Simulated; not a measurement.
# CmN2 (CdI2 type): how the settings move a single-point run

How sensitive is a single-point run of CmN2 (CdI2 type) to its settings? A reference run comes first, then four runs with altered input.

Method: reference: DFT PBEsol, scalar-relativistic, plane waves, PAW.

## 1. The system as given

Symmetry: P-3m1, No. 164, trigonal system. The conventional cell has a = 3.441 Å, b = 3.441 Å, c = 7.526 Å, α = 90.00°, β = 90.00°, γ = 120.00°. Cm (site symmetry -3m) is surrounded by 6 N at 2.16 Å. N (site symmetry 3m) has 3 Cm at 2.16 Å as nearest neighbours.

Coordinates:

```cif
data_structure
_symmetry_space_group_name_H-M 'P 1'
_symmetry_Int_Tables_number 1
_cell_length_a 3.4409
_cell_length_b 3.4409
_cell_length_c 7.5258
_cell_angle_alpha 90.000
_cell_angle_beta 90.000
_cell_angle_gamma 120.000
_cell_volume 77.16
loop_
_atom_site_label
_atom_site_type_symbol
_atom_site_fract_x
_atom_site_fract_y
_atom_site_fract_z
_atom_site_occupancy
Cm1 Cm 0.00000 0.00000 0.00000 1
N1 N 0.33333 0.66667 0.11270 1
N2 N 0.66667 0.33333 0.88730 1
```

## 2. Reference

The input, input.yaml:

```yaml
crystal:
  lattice:
    - [3.4408608885, 0.0, 0.0]
    - [-1.7204304443, 2.9798729403, 0.0]
    - [0.0, 0.0, 7.5258159939]
  atoms:
    - { symbol: Cm, position: [0.0, 0.0, 0.0], spin: 5.03 }
    - { symbol: "N", position: [0.3333333333, 0.6666666667, 0.1126985535] }
    - { symbol: "N", position: [0.6666666667, 0.3333333333, 0.8873014465] }
basis:
  ecutwfc: 420
  ecutrho_ratio: 4
kpoints:
  mp_grid: { grid: [10, 10, 4] }
  band_path:
    path:
      - [[0.0, 0.0, 0.0], [0.5, 0.0, 0.0], [0.33333333, 0.33333333, 0.0], [0.0, 0.0, 0.0], [0.0, 0.0, 0.5], [0.5, 0.0, 0.5], [0.33333333, 0.33333333, 0.5], [0.0, 0.0, 0.5]]
      - [[0.5, 0.0, 0.5], [0.5, 0.0, 0.0]]
      - [[0.33333333, 0.33333333, 0.5], [0.33333333, 0.33333333, 0.0]]
    npoints: 14
hamiltonian:
  xc: pbesol
scf:
  occupations: { method: gaussian, width: 0.05 }
  lower_state_search: "off"
  n_extra_bands: 16
output:
  forces: true
  stress: true
  eigenvalues: true
  populations: true
  hubbard: { sites: [{ species: Cm, l: f }] }
  dos: { projected: true, de: 0.02, nscf_kmesh: { grid: [15, 15, 6] } }
  bader: false
  write_density: true
  write_potential: true
  elf: true
  volumetric_format: npy
magnetization:
  spin_polarized: true
checkpoint:
  read: start.run
  write: ck
  compress: false
  write_wavefunctions: false
  write_every: 100000
```

On the command line:

```sh
$ dft run input.yaml --threads 4 --pin off --max-ram 4096MiB --backend cpu --events-out ev --progress --plain --runs-dir out
```

The main lines of its log:

```text
[...]
Basis set: ecut = 420 eV, 1501 PW (Γ), exchange–correlation on 48×48×108 points (8 copies of the dense FFT grid, shifted against one another)
[...]
Magnetic group: BNS 164.85 (UNI 1315), of the structure as read, at distance tolerance 4.3e-5 Å
k-points: 50 of 400
[...]
SCF iter   1: F=—  HF=-16750.937955 eV  |F-HF|=—  |Δ(HF+E_count)|=         —  Δρ=1.40e-6 (↑1.40e-6 ↓8.43e-7)  dr2=4.11e-9  dr2_m=7.66e-11  M=4.000 μB ∫|m|=6.163 μB  β_m=0.30  ethr=1.45e-7  ⟨swp⟩=4.3  Hψ=24327  notcnv=0
[...]
preconditioner: auto → Resta (q_TF=auto, 2.304 Å⁻¹)  ε∞=2.9  [insulator: Δε(μ)=0.311 eV  Ē_g=15.769 eV  σ=0.050 eV  W_gap=1.00  n_scr=22 (ndim 8)  ℏωp=21.6 eV  f_vac=0.443  D(μ)=0.00/eV (n_scr^D=0)  ε∞_Penn≈2.9  vacuum switching on, ρ_ref=1.8e-2 e/Å³]
[...]
SCF iter   2: F=-16750.937955 eV  HF=-16750.937955 eV  |F-HF|=1.56e-8  |Δ(HF+E_count)|=   1.18e-8  Δρ=2.52e-6 (↑2.52e-6 ↓1.79e-6)  dr2=1.71e-8  dr2_m=1.31e-10  M=4.000 μB ∫|m|=6.163 μB  ethr=1.47e-11  ⟨swp⟩=13.1  Hψ=18234  notcnv=0
[...]
SCF converged after 2 iterations
Magnetization: 4.0000 μB (16.0000 up, 12.0000 down)
[...]
Free energy (F): -16750.937955 eV
[...]
E sigma→0 (E₀):  -16750.937955 eV
[...]
Fermi energy:    4.125741 eV
[...]
  P = ⅓ Tr σ = -0.0049 GPa (-0.049 kbar)
[...]
```

Wall time 14 s (4 threads of Arm Neoverse V2, shared host); peak memory 0.6 GiB.

## 3. Changing settings: ecutwfc 14.7 Ry, mp_grid.grid [15, 15, 6], chi_scale 0.3, lower_state_search left to its default

The input, input.yaml:

```yaml
crystal:
  lattice:
    - [3.440860888483, 2.886747654619e-11, 0.0]
    - [-1.720430444267, 2.9798729403, 0.0]
    - [0.0, 0.0, 7.5258159939]
  atoms:
    - { symbol: Cm, position: [0.0, 0.0, 0.0], spin: 6.0 }
    - { symbol: "N", position: [0.3333333333333, 0.6666666666667, 0.1126985535] }
    - { symbol: "N", position: [0.6666666666667, 0.3333333333333, 0.8873014465] }
basis:
  ecutwfc: "14.7 Ry"
  ecutrho_ratio: 4
kpoints:
  mp_grid: { grid: [15, 15, 6] }
hamiltonian:
  xc: pbesol
scf:
  occupations: { method: gaussian, width: 0.05 }
  initial_density: { chi_scale: 0.3 }
output:
  forces: true
  stress: true
magnetization:
  spin_polarized: true
```

On the command line:

```sh
$ dft run input.yaml --threads 4 --pin off --max-ram 4096MiB --backend cpu --events-out ev --progress --plain --runs-dir out
```

The log of the run, cut to the lines that bear on the results:

```text
Warning: basis.ecutwfc = 200.00368890801178 eV is below the records' recommended 420 eV, and the density's cutoff is lower with it unless basis.ecutrho_ratio is high enough to keep the records' density cutoff: compare with a run at a higher cutoff
Warning: basis.ecutrho_ratio = 4 (ecutrho = 800.0147556320471 eV) is below the records' recommended 1680 eV
Warning: where an SCF of this run starts from atoms to list the orders of its open shells, Cm (site 0, from 0) starts with 6.90 μB on its 5f shell, in the place of the 6.00 μB that the deck gives it: an open f shell starts with all that it can hold by Hund's first rule. To start from [...]
Warning: RAYON_NUM_THREADS=4 ignored (pool sized by the plan → 4); use --threads N
[...]
Pseudopotentials: kind: paw
Pseudopotential: Cm, paw, valence charge 18, recommended cutoff 420 eV (normal), Cm.paw
Pseudopotential: N, paw, valence charge 5, recommended cutoff 420 eV (normal), N.paw
Functional definition: PBEsol
[...]
Crystal: 3 atoms, lattice volume = 77.165 Å³
Basis set: ecut = 200.00368890801178 eV, 485 PW (Γ), exchange–correlation on 32×32×72 points (8 copies of the dense FFT grid, shifted against one another)
Bands: 21, of which v1, the nominal top of the filled ones, is band 14 counted from 1 (13 counted from 0)
Symmetry: 12 space group operations
Space group: P-3m1 (ITA 164), of the structure as read, at distance tolerance 4.3e-5 Å
Magnetic group: BNS 164.85 (UNI 1315), of the structure as read, at distance tolerance 4.3e-5 Å
k-points: 146 of 1350
[...]
Starting moments: Σ|m| = 6 μB on 1 of 3 sites
[...]
SCF iter   1: F=—  HF=-16743.089912 eV  |F-HF|=—  |Δ(HF+E_count)|=         —  Δρ=1.43e-1 (↑1.43e-1 ↓1.32e-1)  dr2=3.88e1  dr2_m=5.97e0  M=4.101 μB ∫|m|=5.329 μB  β_m=0.30  ethr=3.10e-3  ⟨swp⟩=7.0  Hψ=31196  notcnv=0
[...]
spin=Collinear: LDOS preconditioning applied to the charge; magnetization (m = ρ↑ − ρ↓) channel mixes plain (no charge-response kernel on spin).
[...]
SCF iter  11: F=-16732.132651 eV  HF=-16732.132651 eV  |F-HF|=6.25e-8  |Δ(HF+E_count)|=   4.21e-9  Δρ=4.63e-6 (↑4.63e-6 ↓4.40e-6)  dr2=7.63e-8  dr2_m=5.53e-10  M=4.000 μB ∫|m|=5.625 μB  ethr=2.41e-10  ⟨swp⟩=2.4  Hψ=20931  notcnv=0
[...]
SCF converged after 11 iterations
Magnetization: 4.0000 μB (16.0000 up, 12.0000 down)
Absolute magnetization: 5.6245 μB (∫|ρ↑−ρ↓|, with the PAW one-centre terms)
Spin contamination: 0.3701 ħ² per cell (⟨S²⟩ above its minimum at these occupations)
Per-site moments (μB) at R_I (Å): [(4.197450943106915, 0.8910251976944454), (-0.36542479391766725, 0.8910251976944455), (-0.36542479391766725, 0.8910251976944454)]
Free energy (F): -16732.132651 eV
[...]
E sigma→0 (E₀):  -16732.132327 eV
Entropy (-TS):   -0.000648 eV (-0.216 meV/atom)
Fermi energy:    4.254930 eV
[...]
--- Forces (eV/Å), atoms counted from 1 ---
  atom   1  Cm     0.00000000     0.00000000     0.00000000
  atom   2  N      0.00000000    -0.00000000    -0.31968535
  atom   3  N      0.00000000     0.00000000     0.31968535
[...]
--- Stress (GPa, compression-positive) ---
       -3.951148      -0.000000      -0.000000
       -0.000000      -3.951148      -0.000000
       -0.000000      -0.000000      -1.049094
  P = ⅓ Tr σ = -2.9838 GPa (-29.838 kbar)
```

Caution: an open 5f shell can settle in several states, and this one may not be the lowest.

Run time: 6.3 s. Hardware: 4 threads of Arm Neoverse V2, shared host; peak memory 0.45 GiB.

Changing the cutoff, k-point mesh, start and search for lower states moves the energy by +6.27 eV/atom, and the pressure goes from 0.0 to -3.0 GPa, the gap on the mesh closes (it was 0.31 eV), the absolute moment goes from 6.16 to 5.62 μB and the largest force goes from 0.00 to 0.32 eV/Å. The log warns that the cutoff is under what these potentials recommend, so the shift holds truncation error. The variant is not converged in its settings.

## 4. Changing settings: symmetry.detect false, lower_state_search left to its default

The input, input.yaml:

```yaml
crystal:
  lattice:
    - [3.440860888483, 2.886747654619e-11, 0.0]
    - [-1.720430444267, 2.9798729403, 0.0]
    - [0.0, 0.0, 7.5258159939]
  atoms:
    - { symbol: Cm, position: [0.0, 0.0, 0.0], spin: 6.0 }
    - { symbol: "N", position: [0.3333333333333, 0.6666666666667, 0.1126985535] }
    - { symbol: "N", position: [0.6666666666667, 0.3333333333333, 0.8873014465] }
  symmetry: { detect: false }
basis:
  ecutwfc: 420
  ecutrho_ratio: 4
kpoints:
  mp_grid: { grid: [10, 10, 4] }
hamiltonian:
  xc: pbesol
scf:
  occupations: { method: gaussian, width: 0.05 }
output:
  forces: true
  stress: true
magnetization:
  spin_polarized: true
```

On the command line:

```sh
$ dft run input.yaml --threads 4 --pin off --max-ram 4096MiB --backend cpu --events-out ev --progress --plain --runs-dir out
```

The log of the run, cut to the lines that bear on the results:

```text
Warning: where an SCF of this run starts from atoms to list the orders of its open shells, Cm (site 0, from 0) starts with 6.90 μB on its 5f shell, in the place of the 6.00 μB that the deck gives it: an open f shell starts with all that it can hold by Hund's first rule. To start from [...]
Warning: RAYON_NUM_THREADS=4 ignored (pool sized by the plan → 4); use --threads N
[...]
Pseudopotentials: kind: paw
Pseudopotential: Cm, paw, valence charge 18, recommended cutoff 420 eV (normal), Cm.paw
Pseudopotential: N, paw, valence charge 5, recommended cutoff 420 eV (normal), N.paw
Functional definition: PBEsol
[...]
Crystal: 3 atoms, lattice volume = 77.165 Å³
Basis set: ecut = 420 eV, 1501 PW (Γ), exchange–correlation on 48×48×108 points (8 copies of the dense FFT grid, shifted against one another)
Bands: 21, of which v1, the nominal top of the filled ones, is band 14 counted from 1 (13 counted from 0)
Symmetry: 1 space group operations
k-points: 204 of 400 (time reversal used)
[...]
Starting moments: Σ|m| = 6 μB on 1 of 3 sites
[...]
SCF iter  13: F=-16750.937955 eV  HF=-16750.937955 eV  |F-HF|=1.67e-10  |Δ(HF+E_count)|=   1.14e-8  Δρ=6.81e-7 (↑5.05e-7 ↓6.81e-7)  dr2=6.38e-10  dr2_m=1.49e-10  M=4.000 μB ∫|m|=6.163 μB  ethr=2.11e-11  ⟨swp⟩=1.6  Hψ=27629  notcnv=0
[...]
SCF converged after 13 iterations
Magnetization: 4.0000 μB (16.0000 up, 12.0000 down)
Absolute magnetization: 6.1629 μB (∫|ρ↑−ρ↓|, with the PAW one-centre terms)
Spin contamination: 0.5743 ħ² per cell (⟨S²⟩ above its minimum at these occupations)
Per-site moments (μB) at R_I (Å): [(4.574489357044114, 0.8910251976944336), (-0.48389663651558906, 0.8910251976944336), (-0.48389935836701814, 0.8910251976944336)]
Free energy (F): -16750.937955 eV
[...]
E sigma→0 (E₀):  -16750.937955 eV
Entropy (-TS):   -0.000000 eV (-0.000 meV/atom)
Fermi energy:    4.125730 eV
[...]
--- Forces (eV/Å), atoms counted from 1 ---
  atom   1  Cm    -0.00000005     0.00000002     0.00001350
  atom   2  N      0.00000008    -0.00000003     0.00047910
  atom   3  N     -0.00000016     0.00000005    -0.00047821
[...]
--- Stress (GPa, compression-positive) ---
       -0.002437       0.000000      -0.000001
        0.000000      -0.002437      -0.000000
       -0.000001      -0.000000      -0.009412
  P = ⅓ Tr σ = -0.0048 GPa (-0.048 kbar)
```

Caution: an open 5f shell can settle in several states, and this one may not be the lowest.

Wall time 26 s (4 threads of Arm Neoverse V2, shared host); peak memory 0.84 GiB.

The changed input (use of symmetry and search for lower states) leaves the energy the same to the digits printed.

## 5. Variant: dr2_threshold 1.0e-05, lower_state_search left to its default

The input, input.yaml:

```yaml
crystal:
  lattice:
    - [3.440860888483, 2.886747654619e-11, 0.0]
    - [-1.720430444267, 2.9798729403, 0.0]
    - [0.0, 0.0, 7.5258159939]
  atoms:
    - { symbol: Cm, position: [0.0, 0.0, 0.0], spin: 6.0 }
    - { symbol: "N", position: [0.3333333333333, 0.6666666666667, 0.1126985535] }
    - { symbol: "N", position: [0.6666666666667, 0.3333333333333, 0.8873014465] }
basis:
  ecutwfc: 420
  ecutrho_ratio: 4
kpoints:
  mp_grid: { grid: [10, 10, 4] }
hamiltonian:
  xc: pbesol
scf:
  occupations: { method: gaussian, width: 0.05 }
  convergence: { dr2_threshold: 1.0e-05 }
output:
  forces: true
  stress: true
  write_density: true
  write_potential: true
  elf: true
  volumetric_format: npy
magnetization:
  spin_polarized: true
```

On the command line:

```sh
$ dft run input.yaml --threads 4 --pin off --max-ram 4096MiB --backend cpu --events-out ev --progress --plain --runs-dir out
```

The log of the run, cut to the lines that bear on the results:

```text
Warning: where an SCF of this run starts from atoms to list the orders of its open shells, Cm (site 0, from 0) starts with 6.90 μB on its 5f shell, in the place of the 6.00 μB that the deck gives it: an open f shell starts with all that it can hold by Hund's first rule. To start from [...]
Warning: scf.convergence.dr2_threshold = 1e-5 eV is looser than this run's default, which is 1e-7 eV or tighter. The error in the forces grows as the threshold's square root, so leave the key out unless less accurate forces are enough
Warning: output.stress: scf.convergence.dr2_threshold = 1e-5 eV is looser than the 3e-10 eV advised for a printed stress (1e-10 eV for each atom of the cell: 3). What an SCF threshold leaves in a stress goes as its square root, and in the free energy as the threshold itself, and one [...]
Warning: RAYON_NUM_THREADS=4 ignored (pool sized by the plan → 4); use --threads N
[...]
Pseudopotentials: kind: paw
Pseudopotential: Cm, paw, valence charge 18, recommended cutoff 420 eV (normal), Cm.paw
Pseudopotential: N, paw, valence charge 5, recommended cutoff 420 eV (normal), N.paw
Functional definition: PBEsol
[...]
Crystal: 3 atoms, lattice volume = 77.165 Å³
Basis set: ecut = 420 eV, 1501 PW (Γ), exchange–correlation on 48×48×108 points (8 copies of the dense FFT grid, shifted against one another)
[...]
WARN: The output density's exchange-correlation potential varies sharply where the density is thin. Do not read a vacuum level from v_tot or v_xc, or from such a field of the output density. On a cell that repeats whose density bears no net charge and no dipole along the vacuum's axis use [...]
SCF converged after 13 iterations
an eigenvalue changed by more than its tolerance at an iteration that met the thresholds in force, so the SCF went on 2 times, its first undamped step at iteration 12: the last check found none over its tolerance
Magnetization: 4.0000 μB (16.0000 up, 12.0000 down)
Absolute magnetization: 6.1629 μB (∫|ρ↑−ρ↓|, with the PAW one-centre terms)
Spin contamination: 0.5743 ħ² per cell (⟨S²⟩ above its minimum at these occupations)
Per-site moments (μB) at R_I (Å): [(4.574496612633438, 0.8910251976944454), (-0.48389843463923665, 0.8910251976944455), (-0.48389843463923615, 0.8910251976944454)]
Free energy (F): -16750.937955 eV
[...]
E sigma→0 (E₀):  -16750.937955 eV
Entropy (-TS):   -0.000000 eV (-0.000 meV/atom)
Fermi energy:    4.125681 eV
[...]
--- Forces (eV/Å), atoms counted from 1 ---
  atom   1  Cm    -0.00000000    -0.00000000     0.00000000
  atom   2  N      0.00000000     0.00000000     0.00041906
  atom   3  N      0.00000000     0.00000000    -0.00041906
[...]
--- Stress (GPa, compression-positive) ---
       -0.002084      -0.000000      -0.000000
       -0.000000      -0.002084      -0.000000
       -0.000000      -0.000000      -0.009610
  P = ⅓ Tr σ = -0.0046 GPa (-0.046 kbar)
--- Band table (eV; the first three rows and the last of 100) ---
  k-point 0 ↑: bands = ["-46.0990", "-16.5580", "-15.7071", "-15.7071", "-9.8388", "-6.6684", "-0.0633", "-0.0633", "1.1507", "1.3237", "1.3500", "1.3500", "2.6653", "2.7103", "2.7103", "2.8375", "5.9041", "6.7594", "6.7594", "8.7133", "9.7694"]
[...]
```

Caution: an open 5f shell can settle in several states, and this one may not be the lowest.

Wall time 8.7 s (4 threads of Arm Neoverse V2, shared host); peak memory 0.48 GiB.

The changed input (convergence setting and search for lower states) leaves the energy the same to the digits printed.

## 6. Variant: scf.algorithm direct_min, lower_state_search left to its default

The input, input.yaml:

```yaml
crystal:
  lattice:
    - [3.440860888483, 2.886747654619e-11, 0.0]
    - [-1.720430444267, 2.9798729403, 0.0]
    - [0.0, 0.0, 7.5258159939]
  atoms:
    - { symbol: Cm, position: [0.0, 0.0, 0.0], spin: 6.0 }
    - { symbol: "N", position: [0.3333333333333, 0.6666666666667, 0.1126985535] }
    - { symbol: "N", position: [0.6666666666667, 0.3333333333333, 0.8873014465] }
basis:
  ecutwfc: 420
  ecutrho_ratio: 4
kpoints:
  mp_grid: { grid: [10, 10, 4] }
hamiltonian:
  xc: pbesol
scf:
  occupations: { method: gaussian, width: 0.05 }
  algorithm: direct_min
output:
  forces: true
  stress: true
magnetization:
  spin_polarized: true
```

On the command line:

```sh
$ dft run input.yaml --threads 4 --pin off --max-ram 4096MiB --backend cpu --events-out ev --progress --plain --runs-dir out
```

The log of the run, cut to the lines that bear on the results:

```text
Warning: where an SCF of this run starts from atoms to list the orders of its open shells, Cm (site 0, from 0) starts with 6.90 μB on its 5f shell, in the place of the 6.00 μB that the deck gives it: an open f shell starts with all that it can hold by Hund's first rule. To start from [...]
Warning: RAYON_NUM_THREADS=4 ignored (pool sized by the plan → 4); use --threads N
[...]
Pseudopotentials: kind: paw
Pseudopotential: Cm, paw, valence charge 18, recommended cutoff 420 eV (normal), Cm.paw
Pseudopotential: N, paw, valence charge 5, recommended cutoff 420 eV (normal), N.paw
Functional definition: PBEsol
[...]
Crystal: 3 atoms, lattice volume = 77.165 Å³
Basis set: ecut = 420 eV, 1501 PW (Γ), exchange–correlation on 48×48×108 points (8 copies of the dense FFT grid, shifted against one another)
Bands: 21, of which v1, the nominal top of the filled ones, is band 14 counted from 1 (13 counted from 0)
Symmetry: 12 space group operations
Space group: P-3m1 (ITA 164), of the structure as read, at distance tolerance 4.3e-5 Å
[...]
Absolute magnetization: 6.1628 μB (∫|ρ↑−ρ↓|, with the PAW one-centre terms)
Spin contamination: 0.5743 ħ² per cell (⟨S²⟩ above its minimum at these occupations)
Per-site moments (μB) at R_I (Å): [(4.5744345464618705, 0.8910251976944454), (-0.48385905091823483, 0.8910251976944455), (-0.4838590509182345, 0.8910251976944454)]
Free energy (F): -16750.937955 eV
[...]
E sigma→0 (E₀):  -16750.937955 eV
Entropy (-TS):   -0.000000 eV (-0.000 meV/atom)
Fermi energy:    4.125633 eV
[...]
--- Forces (eV/Å), atoms counted from 1 ---
  atom   1  Cm     0.00000000     0.00000000     0.00000000
  atom   2  N     -0.00000000    -0.00000000     0.00028570
  atom   3  N      0.00000000     0.00000000    -0.00028570
[...]
--- Stress (GPa, compression-positive) ---
       -0.002768      -0.000000      -0.000000
       -0.000000      -0.002768      -0.000000
       -0.000000      -0.000000      -0.009971
  P = ⅓ Tr σ = -0.0052 GPa (-0.052 kbar)
--- Band table (eV; the first three rows and the last of 100) ---
  k-point 0 ↑: bands = ["-46.0989", "-16.5580", "-15.7071", "-15.7071", "-9.8389", "-6.6685", "-0.0634", "-0.0634", "1.1506", "1.3237", "1.3499", "1.3499", "2.6652", "2.7103", "2.7103", "2.8375", "5.9040", "6.7593", "6.7593", "8.7133", "9.7694"]
[...]
```

Caution: an open 5f shell can settle in several states, and this one may not be the lowest.

It took 18 s on 4 threads of Arm Neoverse V2, shared host; peak memory 0.61 GiB.

The changed input (solver and search for lower states) leaves the energy the same to the digits printed.

## 7. Comparison

| run | ending | energy change | pressure (GPa) | gap (eV) | abs. moment (μB) | force (eV/Å) | cycles | time |
| --- | --- | --- | --- | --- | --- | --- | --- | --- |
| reference | converged | 0 | 0.0 | 0.31 | 6.16 | 0.00 | - | 14 s (other work) |
| 1: ecutwfc 14.7 Ry, mp_grid.grid [15, 15, 6], chi_scale 0.3, lower_state_search left to its default | converged | +6.27 eV/atom | -3.0 | 0.00 | 5.62 | 0.32 | 11 | 6.3 s |
| 2: symmetry.detect false, lower_state_search left to its default | converged | 0.0 meV/atom | 0.0 | 0.31 | 6.16 | 0.00 | 13 | 26 s |
| 3: dr2_threshold 1.0e-05, lower_state_search left to its default | converged | 0.0 meV/atom | 0.0 | 0.31 | 6.16 | 0.00 | 13 | 8.7 s |
| 4: scf.algorithm direct_min, lower_state_search left to its default | converged | 0.0 meV/atom | 0.0 | 0.31 | 6.16 | 0.00 | 9 | 18 s |

Times don't compare one to one where runs were asked for different outputs or read a saved state (see the inputs); cycles count all SCF loops of a run, searches for a lower state included, where those made up much of it.

Residual by cycle in the longest SCF loop of each run; runs are numbered as in the table. The quantity is the density residual dr2, in eV.

| cycle | reference | run 1 | run 2 | run 3 | run 4 |
| --- | --- | --- | --- | --- | --- |
| 1 | 4.1e-9 | 38.8 | 10.9 | 10.9 | 10.9 |
| 2 | 1.7e-8 | 11.6 | 2.86 | 2.86 | 3.14 |
| 3 | - | 0.118 | 0.364 | 0.365 | 0.36 |
| 4 | - | 0.0234 | 0.0931 | 0.0932 | 0.0393 |
| 5 | - | 0.00265 | 0.0181 | 0.018 | 3.4e-4 |
| 6 | - | 0.00142 | 0.00815 | 0.00814 | 2.2e-4 |
| 8 | - | 9.9e-6 | 5.2e-4 | 5.4e-4 | 5.9e-8 |
| 9 | - | 1.1e-6 | 6.0e-5 | 6.1e-5 | 3.4e-8 |
| 10 | - | 6.7e-8 | 3.8e-6 | 3.8e-6 | - |
| 11 | - | 7.6e-8 | 4.1e-7 | 7.0e-6 | - |
| 12 | - | - | 5.9e-9 | 8.6e-8 | - |
| 13 | - | - | 6.4e-10 | 2.5e-8 | - |

Among the runs that keep the physical model, «ecutwfc 14.7 Ry, mp_grid.grid [15, 15, 6], chi_scale 0.3, lower_state_search left to its default» moves the energy most (+6.27 eV/atom). Of the variants on the same hardware and with the same outputs the dearest is «symmetry.detect false, lower_state_search left to its default» (26 s), the cheapest «ecutwfc 14.7 Ry, mp_grid.grid [15, 15, 6], chi_scale 0.3, lower_state_search left to its default» (6.3 s), on a shared host. The sound run leaves out spin-orbit coupling, which matters for gaps with elements this heavy.
